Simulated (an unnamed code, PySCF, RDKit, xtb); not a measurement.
# Solving CH2AlClI−, step by step, part 2 of 2

Only the formula CH2AlClI− is given (charge -1). Aim: find the structure of lowest free energy at 298.15 K, then its properties.

xtb, the unnamed code and PySCF; isolated molecules.

### 11 c824 at MP2/def2-TZVPPD

input.yaml

```yaml
crystal:
  periodic: [false, false, false]
  atoms:
    - symbol: C
      position_ang: [1.287911, 0.505837, 0.856723]
    - symbol: Al
      position_ang: [-0.203027, -0.045843, -0.012132]
    - symbol: Cl
      position_ang: [-1.415746, -1.826157, 0.357419]
    - symbol: I
      position_ang: [-1.299482, 1.196444, -1.982658]
    - symbol: H
      position_ang: [1.816274, 1.425402, 0.579553]
    - symbol: H
      position_ang: [1.734921, -0.043003, 1.694096]
basis:
  gaussian: {orbitals: def2-TZVPPD.json}
total_charge: -1
correlation: {method: mp2, frozen_orbitals: {Al: 5, C: 1, I: 4, Cl: 5, H: 0}}
```

The basis set def2-TZVPPD is read from a file made from the Basis Set Exchange's data (not shown).

Command:

```sh
$ dft run input.yaml --threads 2 --pin off --max-ram 4350MiB --events-out events.jsonl --progress --plain --runs-dir runs
```

Standard output:

```text
Warning: RAYON_NUM_THREADS=2 ignored (pool sized by the plan → 2); use --threads N
Functional definition: HF
  name "HF"
  exchange = exact_x
  correlation = 0
1508 factors; integrals over basis functions are off by at most 9.4e-4 eV
mean field evaluation 1: about -28222.9985 eV, gradient 3.0e1 eV
mean field evaluation 2: about -28223.0673 eV, gradient 3.1e1 eV
mean field evaluation 4: about -28225.8360 eV, gradient 2.9e0 eV
mean field evaluation 8: about -28225.9062 eV, gradient 4.6e-1 eV
mean field evaluation 16: about -28225.9087 eV, gradient 1.6e-6 eV
mean field -28225.90874128 eV, -1037.2830140339 hartree, gradient 1.6e-6 eV, S^2 0.000000; 1 other end points of the search recorded, 0 dependent functions left out
15 core orbitals not correlated: weight in the atoms' cores, before any rotation towards them, 1.000 or more for the frozen orbitals, at most 0.000 for the correlated occupied ones
reference -28225.90874128 eV, -1037.2830140339 hartree; 17, 17 occupied and 197, 197 virtual orbitals, 1508 factors
second order -25.84967533 eV of doubles, -0.00000000 eV of singles
Total energy: -28251.75841661 eV, -1038.2329720807 hartree
```

It took 7.5 s on 2 threads of Arm Neoverse V1, shared host; peak memory 0.6 GiB.

### 12 c639b at CCSD(T)/def2-SVPD

input.yaml

```yaml
crystal:
  periodic: [false, false, false]
  atoms:
    - {symbol: C, position_ang: [-2.085146, -0.899506, 0.655233]}
    - {symbol: Al, position_ang: [-0.376340, -0.638853, 1.515789]}
    - {symbol: Cl, position_ang: [0.043004, 1.523108, 1.747985]}
    - {symbol: I, position_ang: [1.435868, -1.596277, -0.139727]}
    - {symbol: H, position_ang: [-2.899185, -1.018606, -0.066589]}
    - {symbol: H, position_ang: [-0.177100, -1.373345, 2.922583]}
basis:
  gaussian: {orbitals: def2-SVPD}
total_charge: -1
magnetization: {spin_polarized: true, initial_magnetization: 2}
correlation: {method: ccsd_t, frozen_orbitals: {Al: 5, C: 1, I: 4, Cl: 5, H: 0}}
scf: {omitted_lower_state_checks: [cluster_reference]}
```

Command:

```sh
$ dft run input.yaml --threads 2 --pin off --max-ram 4350MiB --events-out events.jsonl --progress --plain --runs-dir runs
```

Standard output (excerpt; [...] marks lines left out):

```text
Warning: RAYON_NUM_THREADS=2 ignored (pool sized by the plan → 2); use --threads N
[... 2 set-up lines as earlier in the session ...]
[...]
1261 factors; integrals over basis functions are off by at most 9.4e-4 eV
[...]
mean field -28218.01581869 eV, -1036.9929544789 hartree, gradient 8.1e-6 eV, S^2 2.023642; 0 other end points of the search recorded, 0 dependent functions left out
15 core orbitals not correlated: weight in the atoms' cores, before any rotation towards them, 1.000 or more for the frozen orbitals, at most 0.000 for the correlated occupied ones
reference -28218.01581869 eV, -1036.9929544789 hartree; 18, 16 occupied and 89, 91 virtual orbitals, 1261 factors
second order -11.85866150 eV of doubles, -0.00000000 eV of singles
cycle   1  -12.73865880 eV  change   -8.8e-1 eV  update   8.0e-2
[...]
cycle  10  -13.10671586 eV  change    2.4e-5 eV  update   3.1e-5
perturbative correction -0.35921858 eV, -0.0132010394 hartree
Total energy: -28231.48175314 eV, -1037.4878184423 hartree
Checks for a lower state left out: cluster_reference
```

Wall time 68 s (2 threads of Arm Neoverse V1, shared host); peak memory 1.5 GiB.

### 13 Free energies and the winner

Energies in kcal/mol from c824; G adds the thermal terms to the CCSD(T)/def2-SVPD + MP2/def2-TZVPPD - MP2/def2-SVPD energy. The columns left of the relaxed level are at the tight-binding geometries, except for labels with r, relaxed at the screening level.

| label | SMILES | spin | r2SCAN-D4/def2-SVPD | PBE0-D3(BJ)/def2-SVPD | HF/def2-SVPD | MP2/def2-SVPD | CCSD(T)/def2-SVPD + MP2/def2-TZVPPD - MP2/def2-SVPD | G | share at equilibrium | T1 |
| --- | --- | --- | --- | --- | --- | --- | --- | --- | --- | --- |
| c824 | [CH2-][Al]([Cl])[I] | singlet | 0.0 | 0.0 | 0.0 | 0.0 | 0.0 | 0.0 | 100.0 % | 0.011 |
| c639b | [CH][Al@H-]([Cl])[I] | triplet | 27.6 | 37.7 | 4.5 | 41.2 | 39.9 | 35.0 | < 0.1 % | 0.010 |
| c953ar | [Cl][AlH][CH-]I | singlet | 32.5 | 43.2 | 45.2 | 43.0 | 41.1 | 39.3 | < 0.1 % | 0.013 |

Lowest found: c824, `[CH2-][Al]([Cl])[I]`, a singlet of point group Cs. Bond lengths: C1–Al2 1.812 Å, Al2–Cl3 2.186 Å, Al2–I4 2.575 Å, C1–H5 1.096 Å, C1–H6 1.096 Å. Angles: C1–Al2–Cl3 128.6°, C1–Al2–I4 124.8°, Cl3–Al2–I4 106.6°, Al2–C1–H5 122.1°, Al2–C1–H6 123.3°, H5–C1–H6 114.6°.

```xyz
6

C     1.2879    0.5058    0.8567
Al   -0.2030   -0.0458   -0.0121
Cl   -1.4157   -1.8262    0.3574
I    -1.2995    1.1964   -1.9827
H     1.8163    1.4254    0.5796
H     1.7349   -0.0430    1.6941
```

### 14 Density, orbitals and dipole (PBE0/def2-TZVPD)

input.yaml

```yaml
crystal:
  periodic: [false, false, false]
  atoms:
    - {symbol: C, position_ang: [1.287911, 0.505837, 0.856723]}
    - {symbol: Al, position_ang: [-0.203027, -0.045843, -0.012132]}
    - {symbol: Cl, position_ang: [-1.415746, -1.826157, 0.357419]}
    - {symbol: I, position_ang: [-1.299482, 1.196444, -1.982658]}
    - {symbol: H, position_ang: [1.816274, 1.425402, 0.579553]}
    - {symbol: H, position_ang: [1.734921, -0.043003, 1.694096]}
basis:
  gaussian:
    orbitals: def2-TZVPD
magnetization:
  spin_polarized: false
total_charge: -1
output:
  forces: true
  orbitals: {seedname: orbitals}
hamiltonian:
  xc: pbe0
```

Command:

```sh
$ dft run input.yaml --threads 2 --pin off --max-ram 4350MiB --events-out events.jsonl --progress --plain --runs-dir runs
```

Standard output (excerpt; [...] marks lines left out):

```text
Warning: RAYON_NUM_THREADS=2 ignored (pool sized by the plan → 2); use --threads N
[... 2 set-up lines as earlier in the session ...]
[...]
1337 factors; their error is unknown
[...]
mean field -28287.28166735 eV, -1039.5384274671 hartree, gradient 2.5e-5 eV, S^2 0.000000; 0 other end points of the search recorded, 0 dependent functions left out
[...]
reference -28287.28171536 eV, -1039.5384292312 hartree; 32, 32 occupied and 171, 171 virtual orbitals, 1337 factors
Total energy: -28287.28171536 eV, -1039.5384292312 hartree
Atom 0 at     1.287911     0.505837     0.856723 Å, force     0.146784     0.048215     0.090303 eV/Å
Atom 1 at    -0.203027    -0.045843    -0.012132 Å, force    -0.069548    -0.147962     0.058419 eV/Å
Atom 2 at    -1.415746    -1.826157     0.357419 Å, force     0.142070     0.183494    -0.023133 eV/Å
Atom 3 at    -1.299482     1.196444    -1.982658 Å, force     0.005861     0.004235     0.001764 eV/Å
Atom 4 at     1.816274     1.425402     0.579553 Å, force    -0.122433    -0.237267     0.083664 eV/Å
Atom 5 at     1.734921    -0.043003     1.694096 Å, force    -0.102733     0.149285    -0.211017 eV/Å
Dipole moment:    -0.704609     0.270021    -0.839506 e Å
```

It took 7.5 s on 2 threads of Arm Neoverse V1, shared host; peak memory 0.57 GiB.

### 15 Frequencies after a tight-binding relaxation (GFN2-xTB)

start.xyz

```xyz
6
c824
C      1.287911     0.505837     0.856723
Al    -0.203027    -0.045843    -0.012132
Cl    -1.415746    -1.826157     0.357419
I     -1.299482     1.196444    -1.982658
H      1.816274     1.425402     0.579553
H      1.734921    -0.043003     1.694096
```

Command:

```sh
$ xtb start.xyz --gfn 2 --ohess tight --chrg -1
```

Standard output (excerpt; [...] marks lines left out):

```text
* xtb version 6.7.1
[...]
          :  # basis functions                  36          :
[...]
          :  # electrons                        24          :
[...]
          :  Hamiltonian                  GFN2-xTB          :
[...]
          :  net charge                         -1          :
          :  unpaired electrons                  0          :
[...]
   *** convergence criteria satisfied after 18 iterations ***
[...]
   *** GEOMETRY OPTIMIZATION CONVERGED AFTER 30 ITERATIONS ***
[...]
   *** convergence criteria satisfied after 3 iterations ***
[...]
         ::                     SUMMARY                     ::
         :::::::::::::::::::::::::::::::::::::::::::::::::::::
         :: total energy             -12.884486815776 Eh    ::
         :: gradient norm              0.000132362302 Eh/a0 ::
         :: HOMO-LUMO gap              2.504163963588 eV    ::
         ::.................................................::
         :: SCC energy               -12.941791708746 Eh    ::
         :: -> isotropic ES            0.129414734227 Eh    ::
         :: -> anisotropic ES         -0.002510527680 Eh    ::
         :: -> anisotropic XC         -0.010573144274 Eh    ::
         :: -> dispersion             -0.004844764332 Eh    ::
         :: repulsion energy           0.057304892970 Eh    ::
         :: add. restraining           0.000000000000 Eh    ::
         :: total charge              -1.000000000000 e     ::
         :::::::::::::::::::::::::::::::::::::::::::::::::::::
[...]
        12        2.0000           -0.1438280              -3.9138 (HOMO)
        13                         -0.0518018              -1.4096 (LUMO)
[...]
     #   Z          covCN         q      C6AA      α(0)
     1   6          2.688    -0.308    36.588     9.899
     2  13          2.428     0.228   101.553    20.908
     3  17          0.780    -0.397   111.927    16.184
     4  53          0.823    -0.386   401.229    34.579
     5   1          0.923    -0.073     4.700     3.390
     6   1          0.925    -0.064     4.439     3.295
[...]
          | TOTAL ENERGY              -12.884486815782 Eh   |
          | TOTAL ENTHALPY            -12.853639392717 Eh   |
          | TOTAL FREE ENERGY         -12.894810683043 Eh   |
          | GRADIENT NORM               0.000132225119 Eh/α |
[...]
```

### 16 Electronic excitations (TD-CAM-B3LYP/def2-SVPD)

An in-house driver calls PySCF's response routines at TD-CAM-B3LYP/def2-SVPD; it has no typed input.

Standard output:

```text
coarse grid: 30824 points
cycle   1  E = -1036.9298136787  dE = -2.901e+01  |g| = 3.119e+00  |ddm| = 1.057e+01
cycle   2  E = -1027.0602133037  dE =  9.870e+00  |g| = 4.351e+00  |ddm| = 1.457e+02
cycle   3  E = -1037.5824252119  dE = -1.052e+01  |g| = 1.760e+00  |ddm| = 1.444e+02
cycle   4  E = -1039.0440242260  dE = -1.462e+00  |g| = 1.235e+00  |ddm| = 9.400e+00
cycle   5  E = -1039.4886324667  dE = -4.446e-01  |g| = 3.361e-01  |ddm| = 1.284e+00
cycle   6  E = -1039.5425254423  dE = -5.389e-02  |g| = 1.180e-01  |ddm| = 7.244e-01
cycle   7  E = -1039.5493164157  dE = -6.791e-03  |g| = 5.109e-02  |ddm| = 3.025e-01
cycle   8  E = -1039.5501707168  dE = -8.543e-04  |g| = 1.690e-02  |ddm| = 9.795e-02
cycle   9  E = -1039.5502793925  dE = -1.087e-04  |g| = 7.298e-03  |ddm| = 3.474e-02
cycle  10  E = -1039.5503000320  dE = -2.064e-05  |g| = 2.196e-03  |ddm| = 1.736e-02
cycle  11  E = -1039.5503026104  dE = -2.578e-06  |g| = 6.083e-04  |ddm| = 6.955e-03
final grid: 59632 points
cycle  12  E = -1039.5503188062  dE = -8.470e-08  |g| = 5.757e-04  |ddm| = 2.323e-03
cycle  13  E = -1039.5503187630  dE =  4.312e-08  |g| = 7.369e-04  |ddm| = 1.530e-03
cycle  14  E = -1039.5503189186  dE = -1.556e-07  |g| = 6.977e-05  |ddm| = 8.909e-04
cycle  15  E = -1039.5503189207  dE = -2.040e-09  |g| = 2.837e-05  |ddm| = 1.352e-04
cycle  16  E = -1039.5503189214  dE = -7.299e-10  |g| = 7.429e-06  |ddm| = 1.228e-04
converged SCF energy = -1039.5503189214

Static polarisability (au): isotropic 111.554, principal 96.431 109.332 128.900

Singlet excitations
state   eV       nm        f      main configurations
  1   2.9091    426.2   0.03836   H->L 0.73, H->L+1 0.15
  2   4.0306    307.6   0.03566   H->L+1 0.47, H->L+5 0.32, H->L+2 0.09
  3   4.3058    287.9   0.00002   H->L+5 0.30, H->L+1 0.29, H->L+2 0.22
  4   4.5410    273.0   0.16698   H->L+4 0.83, H->L+3 0.12
  5   4.5707    271.3   0.00754   H->L+2 0.53, H->L+5 0.29, H->L 0.11
  6   4.6563    266.3   0.00621   H->L+3 0.87, H->L+4 0.11
  7   4.9828    248.8   0.00827   H->L+6 0.56, H->L+8 0.20, H->L+2 0.09
  8   5.0140    247.3   0.00043   H->L+7 0.74, H->L+8 0.09

Triplet excitations (Tamm-Dancoff, eV): 2.5156 3.0318 3.9380
```

The roots found:

| excited state | energy (eV) | strength |
| --- | --- | --- |
| 1 | 2.909 | 0.0384 |
| 2 | 4.031 | 0.0357 |
| 3 | 4.306 | 0.0000 |
| 4 | 4.541 | 0.1670 |
| 5 | 4.571 | 0.0075 |
| 6 | 4.656 | 0.0062 |
| 7 | 4.983 | 0.0083 |
| 8 | 5.014 | 0.0004 |

### 17 One electron fewer at the same geometry (PBE0/def2-TZVPD)

Edit input.yaml of step 14 so:

```diff
@@ -13,7 +13,4 @@
 magnetization:
-  spin_polarized: false
-total_charge: -1
-output:
-  forces: true
-  orbitals: {seedname: orbitals}
+  spin_polarized: true
+  initial_magnetization: 1
 hamiltonian:
```

Command:

```sh
$ dft run input.yaml --threads 2 --pin off --max-ram 4350MiB --events-out events.jsonl --progress --plain --runs-dir runs
```

Standard output:

```text
Warning: RAYON_NUM_THREADS=2 ignored (pool sized by the plan → 2); use --threads N
[... 2 set-up lines as earlier in the session ...]
  parameter a = 0.25
  parameter kappa = 0.804
  parameter beta = 0.06672455060314922
  exchange = (1 - a)*pbe_x(kappa = kappa, mu = beta*pi^2/3) + a*exact_x
  correlation = pbe_c(beta = beta)
1337 factors; their error is unknown
mean field evaluation 1: about -28268.2029 eV, gradient 4.9e1 eV
mean field evaluation 2: about -28203.0098 eV, gradient 9.1e1 eV
mean field evaluation 4: about -28284.5093 eV, gradient 6.5e0 eV
mean field evaluation 8: about -28284.7751 eV, gradient 1.5e-1 eV
mean field evaluation 16: about -28285.0409 eV, gradient 8.0e-4 eV
mean field -28285.04088910 eV, -1039.4560803852 hartree, gradient 4.6e-5 eV, S^2 0.753974; 0 other end points of the search recorded, 0 dependent functions left out
reference -28285.04093197 eV, -1039.4560819607 hartree; 32, 31 occupied and 171, 172 virtual orbitals, 1337 factors
Total energy: -28285.04093197 eV, -1039.4560819607 hartree
```

It took 9.3 s on 2 threads of Arm Neoverse V1, shared host; peak memory 0.73 GiB.

Difference from the parent: 2.24 eV.

### 18 The triplet at the same geometry (PBE0/def2-TZVPD)

Edit input.yaml of step 17 so:

```diff
@@ -12,6 +12,7 @@
     orbitals: def2-TZVPD
+hamiltonian:
+  xc: pbe0
+total_charge: -1
 magnetization:
   spin_polarized: true
-  initial_magnetization: 1
-hamiltonian:
-  xc: pbe0
+  initial_magnetization: 2
```

Command:

```sh
$ dft run input.yaml --threads 2 --pin off --max-ram 4350MiB --events-out events.jsonl --progress --plain --runs-dir runs
```

Standard output (excerpt; [...] marks lines left out):

```text
Warning: RAYON_NUM_THREADS=2 ignored (pool sized by the plan → 2); use --threads N
[... 7 set-up lines as earlier in the session ...]
1337 factors; their error is unknown
mean field evaluation 1: about -28270.5786 eV, gradient 4.2e1 eV
mean field evaluation 2: about -28184.1151 eV, gradient 9.8e1 eV
mean field evaluation 4: about -28284.1162 eV, gradient 9.9e0 eV
mean field evaluation 8: about -28284.8237 eV, gradient 2.0e-1 eV
mean field evaluation 16: about -28285.0912 eV, gradient 1.5e-3 eV
mean field evaluation 32: about -28284.6715 eV, gradient 3.6e0 eV
mean field -28285.09124601 eV, -1039.4579309674 hartree, gradient 2.1e-5 eV, S^2 2.005481; 9 other end points of the search recorded, 0 dependent functions left out
reference -28285.09128200 eV, -1039.4579322899 hartree; 33, 31 occupied and 170, 172 virtual orbitals, 1337 factors
Total energy: -28285.09128200 eV, -1039.4579322899 hartree
```

Run time: 27 s. Hardware: 2 threads of Arm Neoverse V1, shared host; peak memory 0.91 GiB.

It lies 2.19 eV above the singlet.

### 19 Stability of the closed-shell solution (PBE0/def2-SVP)

calc.py

```python
# [CH2-][Al]([Cl])[I]
from pyscf import gto, dft

mol = gto.M(
    atom=[
    ('C', (1.287911, 0.505837, 0.856723)),
    ('Al', (-0.203027, -0.045843, -0.012132)),
    ('Cl', (-1.415746, -1.826157, 0.357419)),
    ('I', (-1.299482, 1.196444, -1.982658)),
    ('H', (1.816274, 1.425402, 0.579553)),
    ('H', (1.734921, -0.043003, 1.694096)),
],
    basis='def2-svp',
    max_memory=3100,
    charge=-1,
    ecp={'I': 'def2-svp'},
    verbose=3,
)

mf = dft.RKS(mol, xc='pbe0')
mf = mf.density_fit(auxbasis='def2-universal-jkfit')
mf.max_cycle = 100
mf.grids.level = 3
mf.kernel()
if not mf.converged:
    mf = mf.newton().run(mf.mo_coeff, mf.mo_occ)

e_final = mf.e_tot
print(f'total energy: {e_final:.8f} hartree')
mo_i, mo_e, stable_i, stable_e = mf.stability(internal=True, external=True, return_status=True)
print('stable: internal', stable_i, 'external', stable_e)
```

Command:

```sh
$ OMP_NUM_THREADS=2 python calc.py
```

Standard output:

```text
converged SCF energy = -1039.23360643923
total energy: -1039.23360644 hartree
<class 'pyscf.df.df_jk.DFRKS'> wavefunction is stable in the internal stability analysis
<class 'pyscf.df.df_jk.DFRKS'> wavefunction is stable in the real -> complex stability analysis
<class 'pyscf.df.df_jk.DFRKS'> wavefunction is stable in the RHF/RKS -> UHF/UKS stability analysis
stable: internal True external True
```

### 20 Results

This closing draws on all 2 parts.

| quantity | value |
| --- | --- |
| lowest structure found | [CH2-][Al]([Cl])[I], singlet, Cs |
| next finalist | [CH][Al@H-]([Cl])[I], triplet, 35.0 kcal/mol higher in G |
| share at equilibrium, among the finalists | 100.0 % |
| funnel | 22 starts, 11 minima at GFN2-xTB, 8 screening runs, 3 rescued, 3 relaxed, 3 ranked |
| harmonic wavenumbers, lowest and highest (PBE0-D3(BJ)/def2-SVPD) | 109 and 3209 cm⁻¹ |
| rotational constants, same geometry | 0.115, 0.0343, 0.02642 cm⁻¹ |
| HOMO energy (PBE0/def2-TZVPD) | -0.67 eV |
| LUMO energy (PBE0/def2-TZVPD) | 2.67 eV |
| HOMO–LUMO gap (to an unbound level, set by the basis) (PBE0/def2-TZVPD) | 3.34 eV |
| lowest excitation (TD-CAM-B3LYP/def2-SVPD) | 2.91 eV (f = 0.038) |
| strongest of the states computed, same level | 4.54 eV (f = 0.167) |
| lowest triplet excitation, same level, Tamm-Dancoff | 2.52 eV |
| vertical detachment energy | 2.24 eV |
| vertical triplet less singlet | +2.19 eV |

The lowest structure found is `[CH2-][Al]([Cl])[I]`. Among the finalists first place is clear (35.0 kcal/mol); structures outside the list aren't covered. r2SCAN-D4/def2-SVPD, PBE0-D3(BJ)/def2-SVPD, HF/def2-SVPD and MP2/def2-SVPD already put its bonding pattern lowest among the structures in one piece. Spin-orbit coupling, which matters for elements this heavy, is left out. In an anion, excitations above the detachment energy lie in the continuum and hang on the basis, so they needn't be bound states. Lowest found is not proven lowest: the search is finite, and each finalist counts with one conformer. Patterns outside the rules of the enumeration were met only by chance.
